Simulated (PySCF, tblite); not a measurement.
# C₄H₁₁B₂FN₂: geometry, infrared bands and NMR shifts

What infrared bands and NMR shifts should C₄H₁₁B₂FN₂ (`BNBN[C@H]1C[C@H](F)C1`) show?

Programs: tblite 0.8.0 and PySCF 2.14.0, with density-fitted response routines of our own. Each step states its level of theory. These are calculated values for one molecule in the gas phase, unless marked as measured. Atoms count from 0, in the outputs and in this text.

**1. The molecule as given**

20 atoms, charge 0, multiplicity 1; geometry from: force field or distance geometry start.

Bonds of the start (Å): B0–N1 1.52, N1–B2 1.50, B2–N3 1.55, N3–C4 1.45, C4–C5 1.50, C5–C6 1.52, C6–F7 1.38, C6–C8 1.53, C8–C4 1.52, B0–H9 1.18, B0–H10 1.20, N1–H11 1.02, B2–H12 1.20, N3–H13 1.04, C4–H14 1.10, C5–H15 1.11, C5–H16 1.09, C6–H17 1.10, C8–H18 1.11, C8–H19 1.10.

**2. Optimising the geometry with GFN2-xTB**

Job settings and geometry (Å):

```
{"job": {"kind": "relax", "xc": "GFN2-xTB", "basis": "xTB"}, "charge": 0, "multiplicity": 1}
B      3.467100    -0.798400    -0.838300
N      2.977500     0.557300    -0.357700
B      1.569600     0.385200     0.120000
N      0.344700     0.940700    -0.646200
C     -0.795600     0.582600     0.170800
C     -2.156700     0.983600    -0.317500
C     -2.618600    -0.313900     0.326600
F     -2.719900    -0.104900     1.688200
C     -1.240500    -0.856400    -0.063800
H      4.584900    -1.011100    -1.136100
H      2.819900    -1.743000    -0.489600
H      3.133300     1.323700    -1.011700
H      1.354400    -0.544200     0.848400
H      0.366100     0.487400    -1.582000
H     -0.662000     0.857100     1.226900
H     -2.556300     1.901200     0.172000
H     -2.335700     0.919500    -1.394800
H     -3.474500    -0.809300    -0.151900
H     -1.247300    -1.146200    -1.137700
H     -0.815400    -1.600200     0.629400
```

Launch:

```sh
$ OMP_NUM_THREADS=1 python probes_run.py task.json out
```

One launch serves the whole session: the jobs run in the order shown.

Log:

```text
step      E/eV     max force
  0    -740.29037    3.418
  1    -740.89628    2.208
  2    -741.33889    1.748
  3    -741.50397    0.884
  4    -741.65835    0.904
  5    -741.74798    0.826
  6    -741.86569    0.736
  7    -741.93795    0.720
  8    -742.02358    0.695
  9    -742.08659    0.693
 10    -742.15487    0.638
 11    -742.21774    0.531
 12    -742.26394    0.523
 13    -742.29117    0.518
 14    -742.30843    0.627
 15    -742.33376    0.351
 16    -742.36081    0.556
 17    -742.37215    0.354
 18    -742.38267    0.243
 19    -742.39387    0.263
 20    -742.40593    0.411
 21    -742.41730    0.398
 22    -742.42991    0.233
 23    -742.44413    0.436
 24    -742.46065    0.607
 25    -742.48039    0.554
 26    -742.50399    0.383
 27    -742.53257    0.426
 28    -742.56678    0.625
 29    -742.60094    0.745
 30    -742.62788    0.532
 31    -742.64838    0.415
 32    -742.66034    0.628
 33    -742.67620    0.599
 34    -742.69167    0.373
 35    -742.71958    0.508
 36    -742.72888    0.292
 37    -742.74363    0.296
 38    -742.75315    0.260
 39    -742.76260    0.293
 40    -742.77104    0.250
 41    -742.78583    0.246
 42    -742.79175    0.213
 43    -742.79993    0.208
 44    -742.80951    0.186
 45    -742.81496    0.197
 46    -742.82046    0.200
 47    -742.82340    0.156
 48    -742.82598    0.127
 49    -742.82791    0.094
 50    -742.83010    0.109
 51    -742.83164    0.091
 52    -742.83304    0.076
 53    -742.83405    0.072
 54    -742.83512    0.075
 55    -742.83636    0.093
 56    -742.83764    0.079
 57    -742.83866    0.065
 58    -742.83952    0.061
 59    -742.84056    0.072
 60    -742.84194    0.091
 61    -742.84342    0.087
 62    -742.84468    0.101
 63    -742.84585    0.123
 64    -742.84742    0.143
 65    -742.84968    0.139
 66    -742.85217    0.124
 67    -742.85423    0.109
 68    -742.85588    0.108
 69    -742.85763    0.140
 70    -742.85977    0.114
 71    -742.86298    0.097
 72    -742.86411    0.079
 73    -742.86535    0.072
 74    -742.86656    0.099
 75    -742.86792    0.098
 76    -742.86894    0.083
 77    -742.86967    0.075
 78    -742.87023    0.067
 79    -742.87082    0.064
 80    -742.87165    0.083
 81    -742.87248    0.070
 82    -742.87330    0.067
 83    -742.87424    0.080
 84    -742.87524    0.107
 85    -742.87631    0.100
 86    -742.87736    0.067
 87    -742.87832    0.065
 88    -742.87933    0.079
 89    -742.88083    0.106
 90    -742.88297    0.142
 91    -742.88532    0.140
 92    -742.88637    0.160
 93    -742.88918    0.088
 94    -742.89096    0.087
 95    -742.89357    0.092
 96    -742.89556    0.121
 97    -742.89740    0.092
 98    -742.89900    0.101
 99    -742.90055    0.111
100    -742.90289    0.140
101    -742.90551    0.097
102    -742.90792    0.124
103    -742.90872    0.127
104    -742.91149    0.131
105    -742.91336    0.105
106    -742.91675    0.116
107    -742.92064    0.187
108    -742.92291    0.118
109    -742.92407    0.084
110    -742.92500    0.097
111    -742.92593    0.076
112    -742.92657    0.050
113    -742.92714    0.055
114    -742.92736    0.037
115    -742.92758    0.037
116    -742.92779    0.038
117    -742.92803    0.027
118    -742.92826    0.032
119    -742.92839    0.036
120    -742.92848    0.032
121    -742.92857    0.029
122    -742.92874    0.026
123    -742.92893    0.033
124    -742.92914    0.045
125    -742.92930    0.044
126    -742.92944    0.033
127    -742.92959    0.027
128    -742.92979    0.026
129    -742.93001    0.027
130    -742.93022    0.031
131    -742.93040    0.027
132    -742.93056    0.032
133    -742.93071    0.031
134    -742.93084    0.026
135    -742.93094    0.020
136    -742.93100    0.015
137    -742.93104    0.012
138    -742.93108    0.012
139    -742.93112    0.011
140    -742.93114    0.009
```

Along the way: (not every step is listed)

| step | energy from step 0 (eV) | largest force (eV/Å) |
| --- | --- | --- |
| 0 | 0.0000 | 3.4182 |
| 1 | -0.6059 | 2.2076 |
| 2 | -1.0485 | 1.7481 |
| 3 | -1.2136 | 0.8841 |
| 4 | -1.3680 | 0.9042 |
| 5 | -1.4576 | 0.8260 |
| 6 | -1.5753 | 0.7361 |
| 7 | -1.6476 | 0.7199 |
| 8 | -1.7332 | 0.6945 |
| 20 | -2.1156 | 0.4108 |
| 32 | -2.3700 | 0.6282 |
| 44 | -2.5191 | 0.1862 |
| 56 | -2.5473 | 0.0785 |
| 68 | -2.5655 | 0.1082 |
| 80 | -2.5813 | 0.0827 |
| 92 | -2.5960 | 0.1603 |
| 104 | -2.6211 | 0.1307 |
| 116 | -2.6374 | 0.0384 |
| 128 | -2.6394 | 0.0256 |
| 135 | -2.6406 | 0.0202 |
| 136 | -2.6406 | 0.0152 |
| 137 | -2.6407 | 0.0124 |
| 138 | -2.6407 | 0.0117 |
| 139 | -2.6407 | 0.0114 |
| 140 | -2.6408 | 0.0094 |

Distances of close pairs at the start and the end, largest changes first:

| bond | before (Å) | after (Å) | change (Å) |
| --- | --- | --- | --- |
| B2–N3 | 1.548 | 1.395 | -0.152 |
| B0–N1 | 1.519 | 1.396 | -0.123 |
| N1–B2 | 1.497 | 1.434 | -0.063 |
| C4–C5 | 1.501 | 1.550 | +0.049 |
| B2–H12 | 1.200 | 1.168 | -0.032 |
| N3–H13 | 1.040 | 1.011 | -0.029 |
| B0–H10 | 1.197 | 1.170 | -0.027 |
| C5–H15 | 1.114 | 1.087 | -0.027 |

The final coordinates are the input of the step that follows.

**3. Vibrational analysis with GFN2-xTB**

Job settings and geometry (Å):

```
{"job": {"kind": "ir", "xc": "GFN2-xTB", "basis": "xTB"}, "charge": 0, "multiplicity": 1}
B      4.049370    -0.216080    -0.965034
N      2.658778    -0.144545    -1.069066
B      1.686213    -0.008733    -0.024572
N      0.331415     0.027059    -0.356852
C     -0.786542     0.122519     0.533457
C     -1.850159     1.175173     0.129512
C     -2.800327     0.042939    -0.276327
F     -4.042467     0.102439     0.307472
C     -1.853632    -0.987239     0.348956
H      4.694740    -0.342901    -1.937477
H      4.545369    -0.150983     0.092209
H      2.272667    -0.204653    -2.002833
H      2.018448     0.068619     1.092301
H      0.043463    -0.044657    -1.323657
H     -0.402842     0.223748     1.548280
H     -2.235503     1.742381     0.972732
H     -1.557924     1.860648    -0.662476
H     -2.974552    -0.065478    -1.350829
H     -1.561226    -1.817442    -0.289576
H     -2.240437    -1.372136     1.288732
```

Log:

```text
mode    cm-1     km/mol
  1      39.2      4.95
  2      43.0      7.39
  3     120.4      5.54
  4     136.1      0.09
  5     140.2      1.43
  6     265.6      2.42
  7     316.5      5.92
  8     345.7      0.77
  9     370.1      0.44
 10     428.2     10.23
 11     446.7      4.51
 12     477.6      0.06
 13     645.4    133.25
 14     701.0      0.35
 15     777.5     91.01
 16     838.7      0.65
 17     847.3     49.58
 18     863.7    118.45
 19     871.2      3.56
 20     883.9      6.37
 21     947.2     20.41
 22     969.3      4.34
 23     991.5     34.53
 24    1031.4      2.96
 25    1031.7      4.08
 26    1076.2     24.46
 27    1078.3      9.26
 28    1115.4     60.85
 29    1138.6     84.55
 30    1170.8      9.67
 31    1189.3     22.42
 32    1204.7      0.42
 33    1217.8      5.29
 34    1232.5      2.85
 35    1238.5     10.04
 36    1250.4    101.56
 37    1278.4      0.29
 38    1311.2     16.87
 39    1317.6     34.15
 40    1407.0    328.41
 41    1445.2      6.85
 42    1455.5     39.17
 43    1462.2    630.14
 44    2599.3    214.88
 45    2649.5     61.69
 46    2662.1    235.74
 47    2937.1     37.92
 48    2989.0     22.26
 49    3020.6     35.76
 50    3021.8     19.91
 51    3037.0     12.20
 52    3039.2     25.81
 53    3402.0     14.32
 54    3414.3     11.80
```

Which atoms move in the most intense modes:

| cm⁻¹ | km/mol | atoms |
| --- | --- | --- |
| 645 | 133.2 | H13 62 %, N3 20 %, B2 12 % |
| 778 | 91.0 | H12 39 %, H11 21 %, B2 19 % |
| 864 | 118.5 | H10 41 %, H9 30 %, B0 24 % |
| 1250 | 101.6 | H11 38 %, H13 15 %, C4 11 % |
| 1407 | 328.4 | N1 41 %, B0 22 %, H11 13 % |
| 1462 | 630.1 | N3 34 %, B2 26 %, H13 16 % |
| 2599 | 214.9 | H9 87 % |
| 2662 | 235.7 | H12 79 %, H10 12 % |

**4. Chemical shifts: PBE0/pcSseg-1**

Settings changed since step 3:

```diff
@@ -1,2 +1,2 @@
-{"job": {"kind": "ir", "xc": "GFN2-xTB", "basis": "xTB"}, "charge": 0, "multiplicity": 1}
+{"job": {"kind": "nmr", "xc": "PBE0", "basis": "pcSseg-1"}, "charge": 0, "multiplicity": 1}
 B      4.049370    -0.216080    -0.965034
```

Level: GIAO PBE0/pcSseg-1 NMR shielding, non-relativistic, gas phase.

Log:

```text
coarse grid: 16552 points
cycle   1  E = -417.5022178225  dE =  1.120e+00  |g| = 6.149e-01  |ddm| = 3.878e+00
cycle   2  E = -417.4775315023  dE =  2.469e-02  |g| = 7.701e-01  |ddm| = 9.698e-01
cycle   3  E = -417.5801137659  dE = -1.026e-01  |g| = 8.860e-02  |ddm| = 5.129e-01
cycle   4  E = -417.5815988596  dE = -1.485e-03  |g| = 3.029e-02  |ddm| = 8.233e-02
cycle   5  E = -417.5817893451  dE = -1.905e-04  |g| = 8.846e-03  |ddm| = 2.791e-02
cycle   6  E = -417.5818074486  dE = -1.810e-05  |g| = 2.364e-03  |ddm| = 8.563e-03
cycle   7  E = -417.5818085770  dE = -1.128e-06  |g| = 8.395e-04  |ddm| = 2.139e-03
final grid: 159928 points
cycle   8  E = -417.6363187931  dE = -6.068e-05  |g| = 9.897e-03  |ddm| = 4.094e-02
cycle   9  E = -417.6363036877  dE =  1.511e-05  |g| = 1.336e-02  |ddm| = 1.737e-02
cycle  10  E = -417.6363418894  dE = -3.820e-05  |g| = 1.243e-03  |ddm| = 9.330e-03
cycle  11  E = -417.6363421916  dE = -3.021e-07  |g| = 2.669e-04  |ddm| = 1.095e-03
cycle  12  E = -417.6363422019  dE = -1.032e-08  |g| = 8.271e-05  |ddm| = 2.336e-04
cycle  13  E = -417.6363422034  dE = -1.522e-09  |g| = 1.501e-05  |ddm| = 7.918e-05
cycle  14  E = -417.6363422035  dE = -4.752e-11  |g| = 4.844e-06  |ddm| = 1.480e-05
converged SCF energy = -417.6363422035

GIAO shielding tensors (ppm)
atom      isotropic    diamagn.    paramagn.     s11        s22        s33       span
  0 B       54.963     192.494    -137.531     20.792     23.650    120.447     99.654
  1 N      100.149     324.044    -223.895    -31.185    108.126    223.506    254.691
  2 B       71.778     198.727    -126.949     45.275     69.226    100.834     55.560
  3 N      130.973     323.709    -192.736     55.024    166.505    171.390    116.366
  4 C      140.083     239.766     -99.683    117.801    137.782    164.667     46.866
  5 C      143.102     250.024    -106.923    121.061    136.129    172.115     51.054
  6 C       99.270     254.057    -154.786     61.631     82.086    154.094     92.463
  7 F      364.745     465.664    -100.919    336.378    377.601    380.257     43.879
  8 C      142.485     249.716    -107.232    119.738    135.662    172.054     52.316
  9 H       26.596      27.836      -1.240     24.729     26.893     28.167      3.438
 10 H       26.533      29.561      -3.028     24.001     26.926     28.673      4.673
 11 H       25.953      33.283      -7.330     22.082     26.924     28.852      6.770
 12 H       27.251      33.586      -6.335     25.299     26.675     29.780      4.481
 13 H       28.642      36.694      -8.052     22.954     31.001     31.971      9.017
 14 H       27.815      31.922      -4.107     23.100     28.937     31.408      8.308
 15 H       28.770      29.614      -0.844     26.213     27.248     32.850      6.638
 16 H       29.509      30.873      -1.364     26.505     28.243     33.779      7.274
 17 H       26.360      30.798      -4.438     21.950     27.749     29.382      7.433
 18 H       29.518      31.006      -1.488     26.516     28.329     33.709      7.193
 19 H       28.778      29.764      -0.985     26.209     27.306     32.819      6.609
```

Wall time 35 s (1 thread of Arm Neoverse V2, shared host); peak memory 0.93 GiB.

The references, computed at this level on geometries of the same kind, shield at (ppm): ¹H TMS 31.72, ¹³C TMS 186.9, ¹⁹F CFCl3 170.9, ¹⁵N NH3 267.7, ¹¹B BF3·OEt2 100.1. Their shielding less the atom's gives the shift. The references are single molecules in the gas phase, so shifts against H2O, NH3 or PH3 are not on the usual liquid scales. Atoms listed in one row are averaged.

| atoms | environment | σ (ppm) | δ (ppm) | δ scaled to CDCl3 |
| --- | --- | --- | --- | --- |
| C6 | sp3 CH bonded to F | 99.3 | 87.7 | 83.6 |
| C4 | sp3 CH bonded to N | 140.1 | 46.8 | 43.8 |
| C5, C8 | sp3 CH2 in a ring | 142.8 | 44.1 | 41.2 |
| H11 | hydrogen on a nitrogen bonded to 2 B | 25.95 | 5.76 | – |
| H17 | hydrogen on an sp3 CH bonded to F | 26.36 | 5.36 | 5.16 |
| H9, H10 | hydrogen on a boron bonded to N | 26.56 | 5.15 | – |
| H12 | hydrogen on a boron bonded to 2 N | 27.25 | 4.47 | – |
| H14 | hydrogen on an sp3 CH bonded to N | 27.82 | 3.90 | 3.78 |
| H13 | hydrogen on a nitrogen bonded to C, B | 28.64 | 3.07 | – |
| H15, H19 | hydrogen on an sp3 CH2 in a ring | 28.77 | 2.94 | 2.88 |
| H16, H18 | hydrogen on an sp3 CH2 in a ring | 29.51 | 2.20 | 2.18 |
| B0 | boron bonded to N, 2 H | 55.0 | 45.1 | – |
| B2 | boron bonded to 2 N, H | 71.8 | 28.3 | – |
| N1 | nitrogen bonded to 2 B, H | 100.1 | 167.6 | – |
| N3 | nitrogen bonded to C, B, H | 131.0 | 136.8 | – |
| F7 | fluorine on an sp3 carbon | 364.7 | -193.8 | – |

The scaled column applies a straight-line fit of computed shieldings to shifts measured in CDCl3, and one for carbons that bear F (root-mean-square error 0.16 ppm for H, 1.9 ppm for C).

Charges from the same density, by scheme (e):

| atoms | Mulliken | IAO | Hirshfeld | ESP fit |
| --- | --- | --- | --- | --- |
| B0 | 0.14 | 0.02 | 0.12 | 0.25 |
| N1 | -0.51 | -0.43 | -0.22 | -0.46 |
| B2 | 0.36 | 0.17 | 0.15 | 0.36 |
| N3 | -0.46 | -0.38 | -0.17 | -0.77 |
| C4 | -0.16 | 0.00 | 0.03 | 0.57 |
| C5, C8 | -0.10 | -0.31 | -0.09 | -0.49 |
| C6 | 0.14 | 0.18 | 0.06 | 0.49 |
| F7 | -0.33 | -0.32 | -0.13 | -0.31 |

Mayer bond orders: B0–N1 1.31, N1–B2 1.07, B2–N3 1.25, N3–C4 0.94, C4–C5 1.01, C5–C6 1.02, C6–F7 0.88, C6–C8 1.02, C8–C4 1.00.

Ring of atoms C4, C5, C6, C8: NICS(0) 0.4, NICS(1) -0.8, NICS(1)zz 2.9 ppm.

**5. Summary of results**

| quantity | value |
| --- | --- |
| strongest single infrared mode (GFN2-xTB) | 1462 cm⁻¹, 630 km/mol |
| zero-point energy (GFN2-xTB) | 99.9 kcal/mol |
| ¹³C shifts against TMS (PBE0/pcSseg-1, means over atoms taken as alike) | 87.7, 46.8, 44.1 ppm |
| ¹H shifts against TMS (PBE0/pcSseg-1, means over atoms taken as alike) | 5.76, 5.36, 5.15, 4.47, 3.90, 3.07, 2.94, 2.20 ppm |
| ¹¹B shifts against BF3·OEt2 (PBE0/pcSseg-1) | 45.1, 28.3 ppm |
| ¹⁵N shifts against NH3 (PBE0/pcSseg-1) | 167.6, 136.8 ppm |
| ¹⁹F shifts against CFCl3 (PBE0/pcSseg-1) | -193.8 ppm |

What this shows: Over 140 steps the energy fell by 2.641 eV; of the bonded pairs, B2–N3 changed most, 1.548 to 1.395 Å. All 54 modes are real, so the xTB geometry is a minimum. The strongest single mode, at 1462 cm⁻¹, is carried by N3, B2, H13. Unscaled tight-binding wavenumbers are off by several per cent, some by more. Its intensities can rank the bands wrongly. The most deshielded carbon is C6 (sp3 CH bonded to F), at 87.7 ppm: deshielded by the electronegative neighbour. At PBE0/pcSseg-1: The widest tensor belongs to N1: span 255 ppm, with a paramagnetic part of -224 ppm.
